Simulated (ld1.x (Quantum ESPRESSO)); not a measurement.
**Beryllium: generating and testing an ultrasoft potential**

Do these settings give a usable potential? It is generated, then checked for transferability, scattering, ghosts and hardness.

Method: ld1.x (Quantum ESPRESSO) 7.5, PBEsol, scalar-relativistic.

## 1. The atom and the settings

The settings as typed:

| Quantity | Value |
| --- | --- |
| element | beryllium (Be, Z = 4) |
| type | ultrasoft |
| frozen core | none |
| valence charge | 4 |
| reference configuration | 1s2 2s1.75 2p0.25 |
| partial waves | 1s (bound): rcut 0.65, rcutus 0.70 bohr; 2s (bound): rcut 0.65, rcutus 0.70 bohr; 2p (bound): rcut 3.55, rcutus 4.50 bohr; 2p channel at 3.1 Ry: rcut 3.55, rcutus 4.50 bohr; 3d channel at 0.35 Ry: rcut 3.25, rcutus 4.30 bohr |
| local potential | all-electron potential smoothed inside 3.05 bohr (lloc = -1) |
| core correction | not asked for |
| augmentation charge | PSQ, inside the norm-conserving radii |

The nodes and maxima of the atom's own shells, from an earlier all-electron run, set the scale for the radii.

All-electron outer shells of the reference configuration (PBEsol, scalar-relativistic, ld1.x):

| shell | level (eV) | outermost node (bohr) | outermost maximum (bohr) |
| --- | --- | --- | --- |
| 1s | -105.84 | – | 0.27 |
| 2s | -5.70 | 0.60 | 2.04 |
| 2p | -2.11 | – | 2.31 |

## 2. Generating the potential

The input, Be.in:

```
 &input
   title='Be', zed=4., rel=1, dft='PBESOL', iswitch=3,
   config='[He] 2s1.75 2p0.25 3d-2',
   nld=3, rlderiv=4.90, eminld=-10.0, emaxld=5.0, deld=0.04
 /
 &inputp
   pseudotype=3, tm=.true., lloc=-1, rcloc=3.05,
   nlcc=.false.,
   which_augfun='PSQ', rmatch_augfun_nc=.true.,
   file_pseudopw='Be.UPF', file_wfcaegen='ae.wfc', file_wfcncgen='nc.wfc', file_beta='beta', file_chi='chi', file_wfcusgen='us.wfc'
 /
5
1S  1  0   2.00   0.00  0.65  0.70  0.0
2S  2  0   1.75   0.00  0.65  0.70  0.0
2P  2  1   0.25   0.00  3.55  4.50  0.0
2P  2  1   0.00   3.10  3.55  4.50  0.0
3D  3  2  -2.00   0.35  3.25  4.30  0.0
 &test
   configts(1)='1s2 2s1.75 2p0.25'
 /
```

On the command line:

```console
ld1.x < Be.in > Be.out
```

The output, Be.out (without the banner and most projector matrices):

```text
     Program LD1 v.7.5

     !!!!!!!!!!!!!!!!!!! WARNING !!!!!!!!!!!!!!!!!!!!!!!
     Message from routine ld1_readin:
     US requires at least two energies per channel 3D
     !!!!!!!!!!!!!!!!!!!!!!!!!!!!!!!!!!!!!!!!!!!!!!!!!!!
     --------------------------- All-electron run ----------------------------

     Be
     scalar relativistic calculation

     atomic number is  4.00
     dft =PBESOL   lsd =0 sic =0 latt =0  beta=0.20 tr2=1.0E-14
     Exchange-correlation= PBESOL
                           (   1   4  10   8   0   0   0)
     mesh =1041 r(mesh) = 100.85720 a.u. xmin = -7.00 dx = 0.01250
     1 Ry =  13.60569312 eV, c = 137.03599908

     n l     nl                  e(Ry)          e(Ha)          e(eV)
     1 0     1S 1( 2.00)        -7.7788        -3.8894      -105.8362
     2 0     2S 1( 1.75)        -0.4189        -0.2095        -5.7000
     2 1     2P 1( 0.25)        -0.1554        -0.0777        -2.1147

     final scf error:  1.2E-15 reached in  21 iterations

     Etot =     -29.004687 Ry,     -14.502344 Ha,    -394.628871 eV

     Ekin =      28.845664 Ry,      14.422832 Ha,     392.465257 eV
     Encl =     -66.846539 Ry,     -33.423270 Ha,    -909.493500 eV
     Eh   =      14.197608 Ry,       7.098804 Ha,     193.168303 eV
     Exc  =      -5.201421 Ry,      -2.600710 Ha,     -70.768931 eV

     normalization and overlap integrals

     s(1S/1S) =  1.000000  <r> =   0.4219  <r2> =    0.2428  r(max) =   0.2661
     s(2S/2S) =  1.000000  <r> =   2.6059  <r2> =    8.1480  r(max) =   2.0415
     s(2P/2P) =  1.000000  <r> =   3.1959  <r2> =   13.0299  r(max) =   2.3134

     ------------------------ End of All-electron run ------------------------

     --------------------- Generating US pseudopotential ---------------------

      Generating local potential from pseudized AE potential:
      Matching radius rcloc =   3.0500

      Local pseudo, rcloc= 3.046 Estimated cut-off energy=     2.58 Ry
      Wfc-us  1S rcutus= 0.697  Estimated cut-off energy=   102.51 Ry
      Wfc-us  2S rcutus= 0.697  Estimated cut-off energy=   207.16 Ry
      Wfc-us  2P rcutus= 4.544  Estimated cut-off energy=     3.89 Ry
      Wfc-us  2P rcutus= 4.544  Estimated cut-off energy=     4.46 Ry
      Wfc-us  3D rcutus= 4.322  Estimated cut-off energy=     5.91 Ry

     Q pseudized with Bessel functions
     Expected ecutrho=     809.3667 due to l1=  0   l2=  2

     ------------------- End of pseudopotential generation -------------------

     [... the all-electron block is printed once more ...]


     Computing logarithmic derivative in   4.92821

       Warning: n=1, l=0 expected 0 nodes, found 1
       Setting wfc to zero for this iteration
       (This warning will only be printed once per wavefunction)

     Computing logarithmic derivative in   4.92821
     Computing the partial wave expansion
     R is outside the sphere for l=    0 j= 0.00
     R is outside the sphere for l=    0 j= 0.00
     R is outside the sphere for l=    1 j= 0.00
     R is outside the sphere for l=    1 j= 0.00
     R is outside the sphere for l=    2 j= 0.00

     ---------------------- Testing the pseudopotential ----------------------

     Be
     scalar relativistic calculation

     atomic number is  4.00   valence charge is  4.00
     dft =PBESOL   lsd =0 sic =0 latt =0  beta=0.20 tr2=1.0E-14
     mesh =1041 r(mesh) = 100.85720 xmin = -7.00 dx = 0.01250

     n l     nl             e AE (Ry)        e PS (Ry)    De AE-PS (Ry)
     1 0     1S   1( 2.00)       -7.77882       -7.77877       -0.00005
     2 0     2S   1( 1.75)       -0.41894       -0.41894       -0.00000
     2 1     2P   1( 0.25)       -0.15543       -0.15543       -0.00000

     eps = 4.4E-15  iter =  4

     Etot =     -29.004687 Ry,     -14.502344 Ha,    -394.628871 eV
     Etotps =   -28.690532 Ry,     -14.345266 Ha,    -390.354570 eV

     Ekin =      14.321433 Ry,       7.160717 Ha,     194.853024 eV
     Encl =     -26.332192 Ry,     -13.166096 Ha,    -358.267719 eV
     Ehrt =      13.832858 Ry,       6.916429 Ha,     188.205625 eV
     Ecxc =      -5.010619 Ry,      -2.505309 Ha,     -68.172939 eV
     Epseu=     -25.502013 Ry,     -12.751006 Ha,    -346.972560 eV

     ---------------------- End of pseudopotential test ----------------------
```

Wall time 1.3 s (1 thread, shared host). (Generation and the later configuration tests together.)

Partial waves on a coarse radial grid (AE all-electron, PS pseudo):

```csv
r (bohr),1s AE,1s PS,2p AE,2p PS
0.225,1.3658,0.9956,0.0509,0.0077
0.450,1.1928,1.1548,0.1431,0.0304
0.675,0.8086,0.8086,0.2363,0.0664
0.900,0.4988,0.4988,0.3180,0.1132
1.125,0.2937,0.2937,0.3861,0.1675
1.350,0.1692,0.1692,0.4415,0.2257
1.575,0.0960,0.0960,0.4829,0.2840
1.800,0.0538,0.0538,0.5111,0.3389
2.025,0.0299,0.0299,0.5276,0.3871
2.250,0.0165,0.0165,0.5340,0.4263
2.475,0.0091,0.0091,0.5322,0.4550
2.700,0.0050,0.0050,0.5236,0.4724
2.925,0.0027,0.0027,0.5099,0.4790
3.150,0.0015,0.0015,0.4921,0.4757
3.375,0.0008,0.0008,0.4714,0.4641
3.600,0.0004,0.0004,0.4488,0.4465
3.825,0.0002,0.0002,0.4251,0.4248
4.050,0.0001,0.0001,0.4008,0.4010
4.275,0.0001,0.0001,0.3766,0.3767
4.500,0.0000,0.0000,0.3528,0.3528
4.725,0.0000,0.0000,0.3297,0.3297
4.950,0.0000,0.0000,0.3075,0.3075
5.175,0.0000,0.0000,0.2864,0.2864
5.400,0.0000,0.0000,0.2663,0.2663
5.625,0.0000,0.0000,0.2473,0.2473
5.850,0.0000,0.0000,0.2294,0.2294
```

## 3. Testing the new file in other configurations

The input, Be.test.in:

```
 &input
   title='Be', zed=4., rel=1, dft='PBESOL', iswitch=2,
   config='[He] 2s1.75 2p0.25 3d-2'
 /
 &test
   file_pseudo='Be.UPF', nconf=8,
   configts(1)='1s2 2s1.75 2p0.25',
   configts(2)='1s2 2s2 2p0',
   configts(3)='1s2 2s1 2p0',
   configts(4)='1s2 2s0 2p0',
   configts(5)='1s2 2s1.5 2p0',
   configts(6)='1s2 2s0 2p2',
   configts(7)='1s2 2s0 2p1',
   configts(8)='1s2 2s1 2p1'
 /
```

On the command line:

```console
ld1.x < Be.test.in > Be.test.out
```

Be.test.out, the pseudopotential blocks, each with the warnings that came before it:

```text
     Warning: n=1, l=0 expected 0 nodes, found 1
     ---------------------- Testing the pseudopotential ----------------------

     Be
     scalar relativistic calculation

     atomic number is  4.00   valence charge is  4.00
     dft =PBESOL   lsd =0 sic =0 latt =0  beta=0.20 tr2=1.0E-14
     mesh =1041 r(mesh) = 100.85720 xmin = -7.00 dx = 0.01250

     n l     nl             e AE (Ry)        e PS (Ry)    De AE-PS (Ry)
     1 0     1S   1( 2.00)       -7.77882       -7.77877       -0.00005
     2 0     2S   1( 1.75)       -0.41894       -0.41894       -0.00000
     2 1     2P   1( 0.25)       -0.15543       -0.15543       -0.00000

     eps = 4.4E-15  iter =  4

     Etot =     -29.004687 Ry,     -14.502343 Ha,    -394.628870 eV
     Etotps =   -28.690532 Ry,     -14.345266 Ha,    -390.354570 eV

     Ekin =      14.321433 Ry,       7.160717 Ha,     194.853024 eV
     Encl =     -26.332192 Ry,     -13.166096 Ha,    -358.267719 eV
     Ehrt =      13.832858 Ry,       6.916429 Ha,     188.205625 eV
     Ecxc =      -5.010619 Ry,      -2.505309 Ha,     -68.172939 eV
     Epseu=     -25.502013 Ry,     -12.751006 Ha,    -346.972561 eV

     ---------------------- End of pseudopotential test ----------------------

     ---------------------- Testing the pseudopotential ----------------------

     Be
     [...]
     n l     nl             e AE (Ry)        e PS (Ry)    De AE-PS (Ry)
     1 0     1S   1( 2.00)       -7.75073       -7.75085        0.00012
     2 0     2S   1( 2.00)       -0.40742       -0.40720       -0.00022
     2 1     2P   1( 0.00)       -0.14467       -0.14452       -0.00015

     eps = 5.3E-16  iter =  6

     Etot =     -29.070470 Ry,     -14.535235 Ha,    -395.523897 eV
     Etotps =   -28.756305 Ry,     -14.378153 Ha,    -391.249467 eV
     dEtot_ae =      -0.065783 Ry
     dEtot_ps =      -0.065774 Ry,   Delta E=      -0.000010 Ry

     [...]
     ---------------------- End of pseudopotential test ----------------------

     BEWARE! Errors in PS-KS equations
     Warning: n=2, l=0 expected 1 nodes, found 2
     Warning: n=2, l=1 expected 0 nodes, found 2
     ---------------------- Testing the pseudopotential ----------------------

     Be
     [...]
     n l     nl             e AE (Ry)        e PS (Ry)    De AE-PS (Ry)
     1 0     1S   1( 2.00)       -8.59722       -8.59160       -0.00562  !
     2 0     2S   1( 1.00)       -0.99787       -0.99590       -0.00197
     2 1     2P   1( 0.00)       -0.70944       -0.70944        0.00000

     eps = 2.0E-30  iter = 11

     Etot =     -28.375343 Ry,     -14.187671 Ha,    -386.066204 eV
     Etotps =   -18.179091 Ry,      -9.089545 Ha,    -247.339127 eV
     dEtot_ae =       0.629344 Ry
     dEtot_ps =      10.511441 Ry,   Delta E=      -9.882097 Ry

     [...]
     ---------------------- End of pseudopotential test ----------------------

     BEWARE! Errors in PS-KS equations
     ---------------------- Testing the pseudopotential ----------------------

     Be
     [...]
     n l     nl             e AE (Ry)        e PS (Ry)    De AE-PS (Ry)
     1 0     1S   1( 2.00)       -9.65710       -9.65185       -0.00525  !
     2 0     2S   1( 0.00)       -1.52086       -1.52086        0.00000
     2 1     2P   1( 0.00)       -1.25823       -1.25823        0.00000

     eps = 1.5E-16  iter =  7

     Etot =     -27.072517 Ry,     -13.536259 Ha,    -368.340363 eV
     Etotps =   -19.303704 Ry,      -9.651852 Ha,    -262.640274 eV
     dEtot_ae =       1.932170 Ry
     dEtot_ps =       9.386828 Ry,   Delta E=      -7.454658 Ry

     [...]
     ---------------------- End of pseudopotential test ----------------------

     ---------------------- Testing the pseudopotential ----------------------

     Be
     [...]
     n l     nl             e AE (Ry)        e PS (Ry)    De AE-PS (Ry)
     1 0     1S   1( 2.00)       -8.14391       -8.14438        0.00047
     2 0     2S   1( 1.50)       -0.69132       -0.69120       -0.00013
     2 1     2P   1( 0.00)       -0.41076       -0.40694       -0.00382

     eps = 2.0E-15  iter =  9

     Etot =     -28.796960 Ry,     -14.398480 Ha,    -391.802605 eV
     Etotps =   -28.482882 Ry,     -14.241441 Ha,    -387.529349 eV
     dEtot_ae =       0.207727 Ry
     dEtot_ps =       0.207650 Ry,   Delta E=       0.000077 Ry

     [...]
     ---------------------- End of pseudopotential test ----------------------

     ---------------------- Testing the pseudopotential ----------------------

     Be
     [...]
     n l     nl             e AE (Ry)        e PS (Ry)    De AE-PS (Ry)
     1 0     1S   1( 2.00)       -7.94643       -7.96626        0.01984  !
     2 0     2S   1( 0.00)       -0.48015       -0.48719        0.00705  !
     2 1     2P   1( 2.00)       -0.21388       -0.21950        0.00562  !

     eps = 4.5E-15  iter = 10

     Etot =     -28.540426 Ry,     -14.270213 Ha,    -388.312281 eV
     Etotps =   -28.225226 Ry,     -14.112613 Ha,    -384.023763 eV
     dEtot_ae =       0.464261 Ry
     dEtot_ps =       0.465306 Ry,   Delta E=      -0.001045 Ry

     [...]
     ---------------------- End of pseudopotential test ----------------------

     BEWARE! Errors in PS-KS equations
     ---------------------- Testing the pseudopotential ----------------------

     Be
     [...]
     n l     nl             e AE (Ry)        e PS (Ry)    De AE-PS (Ry)
     1 0     1S   1( 2.00)       -8.63860       -8.73930        0.10070  !
     2 0     2S   1( 0.00)       -1.00310       -1.00310        0.00000
     2 1     2P   1( 1.00)       -0.71740       -0.73445        0.01704  !

     eps = 1.9E-30  iter = 12

     Etot =     -28.088202 Ry,     -14.044101 Ha,    -382.159458 eV
     Etotps =   -18.213049 Ry,      -9.106524 Ha,    -247.801154 eV
     dEtot_ae =       0.916485 Ry
     dEtot_ps =      10.477483 Ry,   Delta E=      -9.560998 Ry

     [...]
     ---------------------- End of pseudopotential test ----------------------

     ---------------------- Testing the pseudopotential ----------------------

     Be
     [...]
     n l     nl             e AE (Ry)        e PS (Ry)    De AE-PS (Ry)
     1 0     1S   1( 2.00)       -7.85583       -7.85980        0.00397
     2 0     2S   1( 1.00)       -0.44872       -0.45073        0.00201
     2 1     2P   1( 1.00)       -0.18343       -0.18500        0.00157

     eps = 6.7E-15  iter =  9

     Etot =     -28.806316 Ry,     -14.403158 Ha,    -391.929901 eV
     Etotps =   -28.492019 Ry,     -14.246009 Ha,    -387.653665 eV
     dEtot_ae =       0.198371 Ry
     dEtot_ps =       0.198513 Ry,   Delta E=      -0.000142 Ry

     [...]
     ---------------------- End of pseudopotential test ----------------------
```

3 tests gave no usable energy difference (1s2 2s1 2p0; 1s2 2s0 2p0; 1s2 2s0 2p1).

Energies count from the reference configuration 1s2 2s1.75 2p0.25; the error is all-electron less pseudo.

| valence configuration | charge | ΔE all-electron (eV) | error AE − PS (meV) |
| --- | --- | --- | --- |
| 1s2 2s2 2p0 | 0 | -0.895 | -0.1 |
| 1s2 2s1.5 2p0 | +0.5 | 2.826 | +1.0 |
| 1s2 2s0 2p2 | 0 | 6.317 | -14 |
| 1s2 2s1 2p1 | 0 | 2.699 | -1.9 |

## 4. Does it scatter like the atom?

Taken from the files of the generation run. The phase is arctan(r·u′/u) with u = r·R, unwrapped, with energies in Ry. A pole is an energy at which the radial function vanishes at the test radius. The pseudo phase is shifted by a multiple of π to meet the all-electron one at the reference energy. Levels narrower than the energy grid can be missing from the poles. The last column is the largest difference on the grid between −1 and +1 Ry.

| channel | radius (bohr) | reference (Ry) | poles AE | poles PS | window around the reference with phases within 0.05 rad (Ry) | largest difference near zero (rad) |
| --- | --- | --- | --- | --- | --- | --- |
| s | 4.93 | -0.42 | -0.36, 1.16, 3.59 | -0.36, 1.18, 3.70 | below 2.0 | 0.020 |
| p | 4.93 | -0.16 | -0.05, 1.25, 3.41 | -0.04, 2.01, 3.45 | below 0.0 | 1.632 |
| d | 4.93 | 0.35 | 0.81, 2.60 | 0.81, 2.74 | below 1.4 | 0.002 |

Phases (rad) along the scan:

```csv
E (Ry),p AE,p PS,s AE,s PS
-10.00,1.506,1.506,1.506,1.506
-9.52,1.505,1.505,1.504,1.504
-9.04,1.503,1.503,1.503,1.503
-8.56,1.501,1.501,1.501,1.501
-8.08,1.499,1.499,1.499,1.499
-7.60,1.497,1.497,1.496,1.496
-7.12,1.494,1.494,1.494,1.494
-6.64,1.492,1.492,1.491,1.491
-6.16,1.488,1.488,1.488,1.488
-5.68,1.485,1.485,1.484,1.484
-5.20,1.481,1.481,1.480,1.480
-4.72,1.477,1.477,1.476,1.476
-4.24,1.471,1.471,1.470,1.470
-3.76,1.465,1.465,1.464,1.464
-3.28,1.457,1.458,1.456,1.456
-2.80,1.448,1.448,1.445,1.445
-2.32,1.435,1.435,1.432,1.432
-1.84,1.417,1.418,1.413,1.413
-1.36,1.390,1.392,1.381,1.381
-0.88,1.339,1.344,1.312,1.312
-0.40,1.146,1.166,-1.383,-1.383
0.08,-1.758,-1.706,-2.042,-2.040
0.56,-3.563,-2.091,-4.276,-4.266
1.04,-4.632,-4.043,-4.675,-4.671
1.52,-4.795,-4.567,-4.809,-4.801
2.00,-5.103,-4.711,-5.080,-5.032
2.48,-7.537,-5.397,-7.443,-7.323
2.96,-7.782,-7.779,-7.755,-7.736
3.44,-7.859,-7.853,-7.836,-7.824
3.92,-7.924,-7.898,-7.890,-7.876
4.40,-8.058,-7.949,-7.959,-7.932
4.88,-10.107,-8.050,-8.173,-8.047
```

## 5. Plane-wave convergence, by spherical Bessel functions

A separate test, outside the generator: the pseudo-atom's Hamiltonian at the reference potential is diagonalised in spherical Bessel functions j_l(qr) that vanish at 20 bohr, with q² up to the cutoff.

All-electron valence levels (Ry): 1s -7.7788, 2s -0.4189, 2p -0.1554. The lowest levels of each channel (Ry) by cutoff; the last column sums, over occupied levels, occupation times the distance from the level at 400 Ry. A positive value at high cutoff is not a bound level.

```csv
cutoff (Ry),s #1,s #2,p #1,d #1,f #1,Σ f·Δε (mRy)
8,-4.1123,-0.1798,-0.1554,0.0591,0.1078,7751.4
15,-5.4576,-0.2326,-0.1554,0.0591,0.1078,4968.6
21,-6.3088,-0.2688,-0.1554,0.0591,0.1078,3202.9
35,-7.1749,-0.3176,-0.1554,0.0591,0.1078,1385.3
50,-7.5818,-0.3570,-0.1554,0.0591,0.1078,502.4
60,-7.6784,-0.3731,-0.1554,0.0591,0.1078,281.2
90,-7.7702,-0.4034,-0.1554,0.0591,0.1078,44.5
120,-7.7780,-0.4144,-0.1554,0.0591,0.1078,9.5
160,-7.7783,-0.4184,-0.1554,0.0591,0.1078,2.0
180,-7.7785,-0.4188,-0.1554,0.0591,0.1078,0.9
230,-7.7788,-0.4189,-0.1554,0.0591,0.1078,0.2
400,-7.7788,-0.4189,-0.1554,0.0591,0.1078,0.0
```

The sum stays within 10 mRy from 120 Ry and within 1 mRy from 180 Ry. The sum leaves out empty levels, which can need more. Ghost test: no level below the all-electron spectrum of its channel (s, p, d, f tested).

## 6. Results

| quantity | value |
| --- | --- |
| cutoffs for 10 and 1 mRy, occupied levels | 120 Ry and 180 Ry |
| bound ghosts | none found |
| largest test error (AE − PS) | -14 meV, for 1s2 2s0 2p2 (3 tests unsolved) |
| largest phase difference near zero energy, channels read | 1.632 rad |
| lowest eigenvalue of the overlap (Bessel basis) | 0.122 (p) |
| density cutoff estimated by the generator | 809 Ry |

In words: The worst unpolarised test, 1s2 2s0 2p2, is off by 14 meV on 6.3 eV; by total energies transferability rates as good where solved. Of the tests 3 gave no usable energy difference, which is a warning in itself. It counts as hard, with 120 Ry needed at the looser tolerance. The slowest occupied level is 2s: taken alone it needs 160 Ry to come within 1 mRy, against 120 Ry for 1s. The Bessel-basis test finds no level below the valence levels. Near zero energy the largest phase difference among the channels read is 1.63 rad, in the p channel.
